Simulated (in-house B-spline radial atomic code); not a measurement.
# Ds⁶⁴⁺: excited configurations in jj coupling

How much energy does it take to promote electrons of Ds⁶⁴⁺ to other shells? Each configuration is solved by itself and compared with the reference.

Method: Dirac-Hartree-Fock, average of configuration, Fermi nucleus, basis-set limit. Code: in-house B-spline radial atomic code version 1.

**1. The atom as given**

| Quantity | Value |
| --- | --- |
| element | darmstadtium (Z = 110) |
| charge | +64 |
| electrons | 46 |
| configuration | 1s2 2s2 2p6 3s2 3p6 3d10 4s2 4p6 4d10 |
| Hamiltonian | Dirac-Coulomb |
| nucleus | Fermi, rms radius 6.052 fm |

Input settings:

```ini
Z = 110
electrons = 46.0
configuration = 1s2 2s2 2p6 3s2 3p6 3d10 4s2 4p6 4d10
hamiltonian = dirac
method = hf
spin_polarised = False
nucleus = fermi
rms_radius = 6.0522139476378785
mass_number = 282
atomic_mass = 282.166174
speed_of_light = 137.035999084
```

This reference run was done before. Its total energy is -41763.481175 hartree, and its levels are (the highest eight at most):

| orbital | occupation | energy (eV) | <r> (bohr) |
| --- | --- | --- | --- |
| 3p3/2 | 4 | -10671.8 | 0.1235 |
| 3d3/2 | 4 | -9932.99 | 0.1054 |
| 3d5/2 | 6 | -9510.31 | 0.1115 |
| 4s1/2 | 2 | -6113.69 | 0.2250 |
| 4p1/2 | 2 | -5881.09 | 0.2198 |
| 4p3/2 | 4 | -5089.04 | 0.2531 |
| 4d3/2 | 4 | -4735.89 | 0.2412 |
| 4d5/2 | 6 | -4595.98 | 0.2499 |

**2. Run with 1s2 2s2 2p6 3s2 3p6 3d-3 3d+6 4s2 4p6 4d10 6d+1**

In configurations, a minus sign after the shell means j = l − 1/2 and a plus sign j = l + 1/2; the count of electrons follows.

Settings: those of step 1 with these lines changed.

```diff
@@ -2,3 +2,3 @@
 electrons = 46.0
-configuration = 1s2 2s2 2p6 3s2 3p6 3d10 4s2 4p6 4d10
+configuration = 1s2 2s2 2p6 3s2 3p6 3d-3 3d+6 4s2 4p6 4d10 6d+1
 hamiltonian = dirac
```

Main fields of the result record, rounded:

```text
status: converged
scf [iteration, energy, orbital gradient]:
  - [1, -41290.2412239, 15.9]
  - [2, -41463.5538921, 1.87]
  - [3, -41466.1249982, 0.807]
  - [4, -41466.6053946, 0.35]
  - [5, -41466.7136927, 0.0457]
  - [6, -41466.7157359, 0.000284]
  - [7, -41466.715736, 8.94e-06]
  - [8, -41466.715736, 6.35e-08]
energy [hartree]: {"total": -41466.715736, "kinetic": 59228.6300991, "nuclear": -107767.716361, "coulomb": 7557.80140367, "exact_exchange": -485.430878108}
breit [hartree]: {"gaunt": 79.31961, "retardation": -7.928941, "frequency_dependence": -2.365009}
qed [hartree]: {"self_energy": 78.53638, "uehling": -27.03393, "wichmann_kroll": 1.690993}
recoil [hartree]: 0.0422391
total_with_corrections [hartree]: -41344.4543907
orbitals [hartree, bohr; first row names the columns]:
  - ["name", "occ", "eps", "<r>"]
  - ["1s1/2", 2.0, -6876.2297, 0.010168]
  - ["2s1/2", 2.0, -1506.0636, 0.041685]
  - ["2p1/2", 2.0, -1467.2576, 0.032564]
  - ["2p3/2", 4.0, -1107.4023, 0.045533]
  - ["3s1/2", 2.0, -504.40322, 0.10916]
  - ["3p1/2", 2.0, -486.14677, 0.10112]
  - ["3p3/2", 4.0, -397.10321, 0.12308]
  - ["3d3/2", 3.0, -370.55184, 0.10539]
  - ["3d5/2", 6.0, -354.95329, 0.11091]
  - ["4s1/2", 2.0, -227.53048, 0.22376]
  - ["4p1/2", 2.0, -219.03722, 0.2184]
  - ["4p3/2", 4.0, -189.53315, 0.25137]
  - ["4d3/2", 4.0, -176.63786, 0.2388]
  - ["4d5/2", 6.0, -171.51793, 0.24766]
  - ["6d5/2", 1.0, -67.819312, 0.6762]
sum_r [bohr^k]: {"-1": 980.4449, "1": 7.252596, "2": 1.972584}
energy_minus_base [hartree]: 296.76544
energy_minus_base_with_corrections [hartree]: 296.120683
```

Wall time 0.84 s (1 thread, shared host).

energy_minus_base is the energy less that of the reference run.

**3. Configuration 1s2 2s2 2p6 3s2 3p6 3d10 4s2 4p-2 4p+3 4d10 4f-1**

Settings: those of step 2 with these lines changed.

```diff
@@ -2,3 +2,3 @@
 electrons = 46.0
-configuration = 1s2 2s2 2p6 3s2 3p6 3d-3 3d+6 4s2 4p6 4d10 6d+1
+configuration = 1s2 2s2 2p6 3s2 3p6 3d10 4s2 4p-2 4p+3 4d10 4f-1
 hamiltonian = dirac
```

Main fields:

```text
status: converged
scf [iteration, energy, orbital gradient]:
  - [1, -41555.7851929, 18.2]
  - [2, -41727.6102531, 1.67]
  - [3, -41730.5565203, 0.708]
  - [4, -41731.0950709, 0.299]
  - [5, -41731.2129448, 0.0475]
  - [6, -41731.2154937, 0.000424]
  - [7, -41731.2154938, 9.61e-06]
  - [8, -41731.2154938, 5.97e-08]
energy [hartree]: {"total": -41731.2154938, "kinetic": 59496.7575994, "nuclear": -108521.266417, "coulomb": 7788.01896473, "exact_exchange": -494.725640791}
breit [hartree]: {"gaunt": 79.83545, "retardation": -7.959122, "frequency_dependence": -2.317758}
qed [hartree]: {"self_energy": 78.41373, "uehling": -27.01917, "wichmann_kroll": 1.689981}
recoil [hartree]: 0.04211563
total_with_corrections [hartree]: -41608.530266
orbitals [hartree, bohr; first row names the columns]:
  - ["name", "occ", "eps", "<r>"]
  - ["1s1/2", 2.0, -6869.1315, 0.010167]
  - ["2s1/2", 2.0, -1498.7321, 0.041694]
  - ["2p1/2", 2.0, -1460.1381, 0.032575]
  - ["2p3/2", 4.0, -1099.9865, 0.045555]
  - ["3s1/2", 2.0, -498.75256, 0.10945]
  - ["3p1/2", 2.0, -480.82793, 0.1014]
  - ["3p3/2", 4.0, -391.71776, 0.12367]
  - ["3d3/2", 4.0, -364.79913, 0.10545]
  - ["3d5/2", 6.0, -349.08308, 0.11146]
  - ["4s1/2", 2.0, -224.16764, 0.2251]
  - ["4p1/2", 2.0, -215.90108, 0.21986]
  - ["4p3/2", 3.0, -186.80525, 0.25319]
  - ["4d3/2", 4.0, -173.94945, 0.24131]
  - ["4d5/2", 6.0, -168.51986, 0.25014]
  - ["4f5/2", 1.0, -154.77567, 0.22339]
sum_r [bohr^k]: {"-1": 987.295, "1": 6.697008, "2": 1.476825}
energy_minus_base [hartree]: 32.2656817
energy_minus_base_with_corrections [hartree]: 32.0448075
```

It took 0.87 s on 1 thread, shared host.

**4. Configuration 1s2 2s2 2p6 3s2 3p6 3d10 4s2 4p-1 4p+4 4d10 6p-1**

Settings: those of step 3 with these lines changed.

```diff
@@ -2,3 +2,3 @@
 electrons = 46.0
-configuration = 1s2 2s2 2p6 3s2 3p6 3d10 4s2 4p-2 4p+3 4d10 4f-1
+configuration = 1s2 2s2 2p6 3s2 3p6 3d10 4s2 4p-1 4p+4 4d10 6p-1
 hamiltonian = dirac
```

Main fields:

```text
status: converged
scf [iteration, energy, orbital gradient]:
  - [1, -41451.8111044, 15.8]
  - [2, -41622.7721677, 3.8]
  - [3, -41625.3393978, 0.964]
  - [4, -41625.8198917, 0.321]
  - [5, -41625.9352763, 0.322]
  - [6, -41625.9361216, 0.0145]
  - [7, -41625.9361343, 0.0274]
  - [8, -41625.9361393, 0.000934]
  - [9, -41625.9361393, 0.000281]
  - [10, -41625.9361393, 3.78e-05]
  - [11, -41625.9361393, 1.47e-05]
  - [12, -41625.9361393, 1.73e-06]
  - [13, -41625.9361393, 1.54e-07]
energy [hartree]: {"total": -41625.9361393, "kinetic": 59318.98401, "nuclear": -108120.91692, "coulomb": 7666.99616604, "exact_exchange": -490.999395319}
breit [hartree]: {"gaunt": 79.60187, "retardation": -7.954845, "frequency_dependence": -2.375223}
qed [hartree]: {"self_energy": 78.40859, "uehling": -26.98627, "wichmann_kroll": 1.687559}
recoil [hartree]: 0.04252105
total_with_corrections [hartree]: -41503.5119358
orbitals [hartree, bohr; first row names the columns]:
  - ["name", "occ", "eps", "<r>"]
  - ["1s1/2", 2.0, -6872.4612, 0.010167]
  - ["2s1/2", 2.0, -1501.8532, 0.041693]
  - ["2p1/2", 2.0, -1463.095, 0.03258]
  - ["2p3/2", 4.0, -1103.1451, 0.045551]
  - ["3s1/2", 2.0, -501.7816, 0.10937]
  - ["3p1/2", 2.0, -483.64074, 0.10144]
  - ["3p3/2", 4.0, -394.72564, 0.12342]
  - ["3d3/2", 4.0, -367.64271, 0.1053]
  - ["3d5/2", 6.0, -352.11537, 0.11135]
  - ["4s1/2", 2.0, -226.24061, 0.22452]
  - ["4p1/2", 1.0, -215.21234, 0.21971]
  - ["4p3/2", 4.0, -188.64615, 0.25227]
  - ["4d3/2", 4.0, -175.5179, 0.24034]
  - ["4d5/2", 6.0, -170.61281, 0.24878]
  - ["6p1/2", 1.0, -81.503058, 0.6081]
sum_r [bohr^k]: {"-1": 983.6548, "1": 7.095732, "2": 1.842671}
energy_minus_base [hartree]: 137.545036
energy_minus_base_with_corrections [hartree]: 137.063138
```

Run time: 1.1 s. Hardware: 1 thread, shared host.

**5. Configuration 1s2 2s2 2p6 3s2 3p6 3d10 4s2 4p-1 4p+4 4d10 8g-1**

Settings: those of step 4 with these lines changed.

```diff
@@ -2,3 +2,3 @@
 electrons = 46.0
-configuration = 1s2 2s2 2p6 3s2 3p6 3d10 4s2 4p-1 4p+4 4d10 6p-1
+configuration = 1s2 2s2 2p6 3s2 3p6 3d10 4s2 4p-1 4p+4 4d10 8g-1
 hamiltonian = dirac
```

Main fields:

```text
status: converged
scf [iteration, energy, orbital gradient]:
  - [1, -41406.25717, 15.6]
  - [2, -41578.3355744, 1.65]
  - [3, -41580.8488255, 0.714]
  - [4, -41581.3185963, 0.309]
  - [5, -41581.4248355, 0.0417]
  - [6, -41581.4268027, 0.000348]
  - [7, -41581.4268028, 7.15e-06]
  - [8, -41581.4268028, 7.32e-08]
energy [hartree]: {"total": -41581.4268028, "kinetic": 59249.9774163, "nuclear": -107964.106145, "coulomb": 7623.30459777, "exact_exchange": -490.6026719}
breit [hartree]: {"gaunt": 79.47571, "retardation": -7.9407, "frequency_dependence": -2.379714}
qed [hartree]: {"self_energy": 78.38764, "uehling": -26.97708, "wichmann_kroll": 1.686857}
recoil [hartree]: 0.04257598
total_with_corrections [hartree]: -41459.1315151
orbitals [hartree, bohr; first row names the columns]:
  - ["name", "occ", "eps", "<r>"]
  - ["1s1/2", 2.0, -6873.7731, 0.010167]
  - ["2s1/2", 2.0, -1502.9757, 0.041691]
  - ["2p1/2", 2.0, -1464.221, 0.032579]
  - ["2p3/2", 4.0, -1104.2538, 0.045548]
  - ["3s1/2", 2.0, -502.75818, 0.10936]
  - ["3p1/2", 2.0, -484.60616, 0.10143]
  - ["3p3/2", 4.0, -395.68445, 0.1234]
  - ["3d3/2", 4.0, -368.62088, 0.10528]
  - ["3d5/2", 6.0, -353.08884, 0.11133]
  - ["4s1/2", 2.0, -227.09349, 0.22444]
  - ["4p1/2", 1.0, -219.03271, 0.21895]
  - ["4p3/2", 4.0, -189.48121, 0.25216]
  - ["4d3/2", 4.0, -176.36023, 0.24021]
  - ["4d5/2", 6.0, -171.45262, 0.24864]
  - ["8g7/2", 1.0, -33.986176, 1.2771]
sum_r [bohr^k]: {"-1": 982.229, "1": 7.761541, "2": 3.272967}
energy_minus_base [hartree]: 182.054373
energy_minus_base_with_corrections [hartree]: 181.443558
```

It took 0.95 s on 1 thread, shared host.

**6. Run with 1s2 2s2 2p6 3s2 3p6 3d10 4s2 4p-2 4p+3 4d10 8p+1**

Settings: those of step 5 with these lines changed.

```diff
@@ -2,3 +2,3 @@
 electrons = 46.0
-configuration = 1s2 2s2 2p6 3s2 3p6 3d10 4s2 4p-1 4p+4 4d10 8g-1
+configuration = 1s2 2s2 2p6 3s2 3p6 3d10 4s2 4p-2 4p+3 4d10 8p+1
 hamiltonian = dirac
```

Main fields:

```text
status: converged
scf [iteration, energy, orbital gradient]:
  - [1, -41440.8809021, 18.3]
  - [2, -41611.7869575, 1.61]
  - [3, -41614.3196744, 0.693]
  - [4, -41614.7923391, 0.296]
  - [5, -41614.8988738, 0.0439]
  - [6, -41614.9008848, 0.000428]
  - [7, -41614.9008849, 7.79e-06]
  - [8, -41614.9008849, 7.05e-08]
energy [hartree]: {"total": -41614.9008849, "kinetic": 59384.0347112, "nuclear": -108151.261562, "coulomb": 7644.13678765, "exact_exchange": -491.81082141}
breit [hartree]: {"gaunt": 79.77136, "retardation": -7.948698, "frequency_dependence": -2.323464}
qed [hartree]: {"self_energy": 78.43622, "uehling": -27.02276, "wichmann_kroll": 1.690214}
recoil [hartree]: 0.04214392
total_with_corrections [hartree]: -41492.255859
orbitals [hartree, bohr; first row names the columns]:
  - ["name", "occ", "eps", "<r>"]
  - ["1s1/2", 2.0, -6872.5416, 0.010167]
  - ["2s1/2", 2.0, -1502.2591, 0.041696]
  - ["2p1/2", 2.0, -1463.6319, 0.032576]
  - ["2p3/2", 4.0, -1103.5292, 0.045557]
  - ["3s1/2", 2.0, -502.24703, 0.1094]
  - ["3p1/2", 2.0, -484.2914, 0.10135]
  - ["3p3/2", 4.0, -395.15785, 0.12357]
  - ["3d3/2", 4.0, -368.17935, 0.10533]
  - ["3d5/2", 6.0, -352.59265, 0.11137]
  - ["4s1/2", 2.0, -226.8976, 0.22445]
  - ["4p1/2", 2.0, -218.59159, 0.21918]
  - ["4p3/2", 3.0, -189.34087, 0.25218]
  - ["4d3/2", 4.0, -176.4175, 0.24026]
  - ["4d5/2", 6.0, -171.09355, 0.24888]
  - ["8p3/2", 1.0, -38.378836, 1.2568]
sum_r [bohr^k]: {"-1": 983.9314, "1": 7.711382, "2": 3.173269}
energy_minus_base [hartree]: 148.580291
energy_minus_base_with_corrections [hartree]: 148.319214
```

Run time: 0.94 s. Hardware: 1 thread, shared host.

Radial density 4πr²n(r) and radial functions P(r) = rR(r):

| r (bohr) | 4πr²n | 4p3/2 | 8p3/2 |
| --- | --- | --- | --- |
| 0.00126 | 82.18 | 0.0206 | 0.0062 |
| 0.00193 | 119.3 | 0.0434 | 0.0131 |
| 0.00297 | 160.0 | 0.0900 | 0.0272 |
| 0.00456 | 190.1 | 0.1802 | 0.0543 |
| 0.00700 | 193.1 | 0.3423 | 0.1030 |
| 0.0108 | 171.0 | 0.6028 | 0.1806 |
| 0.0165 | 168.0 | 0.9143 | 0.2712 |
| 0.0254 | 209.2 | 1.0814 | 0.3118 |
| 0.0390 | 211.8 | 0.6673 | 0.1675 |
| 0.0600 | 184.4 | -0.5580 | -0.2088 |
| 0.0921 | 211.5 | -1.4916 | -0.3912 |
| 0.142 | 115.4 | -0.1225 | 0.2020 |
| 0.218 | 103.0 | 2.1748 | 0.3763 |
| 0.334 | 41.04 | 1.6940 | -0.6176 |
| 0.514 | 1.559 | 0.2825 | 0.6146 |
| 0.789 | 0.4476 | 0.0065 | -0.6683 |
| 1.21 | 0.6453 | 0.0001 | 0.8032 |
| 1.86 | 0.2463 | 0.0000 | 0.4962 |
| 2.86 | 1.619e-05 | 0.0000 | 0.0040 |
| 4.40 | 8.463e-13 | 0.0000 | 0.0000 |

On the record's full grid the radial density has clear maxima near r = 0.0056, 0.032, 0.092, 0.22, 0.79, 1.5 bohr.

X-ray form factor of the spherical density:

| sinθ/λ (1/Å) | f (electrons) |
| --- | --- |
| 0 | 46.000 |
| 0.1 | 45.773 |
| 0.2 | 45.162 |
| 0.3 | 44.329 |
| 0.4 | 43.423 |
| 0.6 | 41.508 |
| 0.8 | 39.136 |
| 1 | 36.287 |
| 1.4 | 30.400 |
| 1.8 | 25.000 |
| 2.5 | 18.461 |
| 4 | 12.187 |
| 6 | 7.182 |

**7. All configurations in order**

| net move | configuration | energy above the reference (eV) | with Breit, QED, recoil (eV) | largest <r> (bohr) |
| --- | --- | --- | --- | --- |
| 4p3/2 → 4f5/2 | 1s2 2s2 2p6 3s2 3p6 3d10 4s2 4p-2 4p+3 4d10 4f-1 | 877.99 | 871.98 | 0.253 |
| 4p1/2 → 6p1/2 | 1s2 2s2 2p6 3s2 3p6 3d10 4s2 4p-1 4p+4 4d10 6p-1 | 3742.79 | 3729.68 | 0.608 |
| 4p3/2 → 8p3/2 | 1s2 2s2 2p6 3s2 3p6 3d10 4s2 4p-2 4p+3 4d10 8p+1 | 4043.08 | 4035.97 | 1.26 |
| 4p1/2 → 8g7/2 | 1s2 2s2 2p6 3s2 3p6 3d10 4s2 4p-1 4p+4 4d10 8g-1 | 4953.95 | 4937.33 | 1.28 |
| 3d3/2 → 6d5/2 | 1s2 2s2 2p6 3s2 3p6 3d-3 3d+6 4s2 4p6 4d10 6d+1 | 8075.40 | 8057.85 | 0.676 |

**Reading.** At the bottom stands 4p3/2 → 4f5/2 (877.99 eV), at the top 3d3/2 → 6d5/2 (8075.40 eV). Koopmans' estimate of the ionisation threshold is 4595.98 eV; 2 configurations exceed it by over 2 % and could autoionise. Two partly filled shells share a symmetry and can mix in the average, which may lower the energy, for: 4p1/2 → 6p1/2; 4p3/2 → 8p3/2. These are averages over configurations, without correlation, not spectroscopic levels.
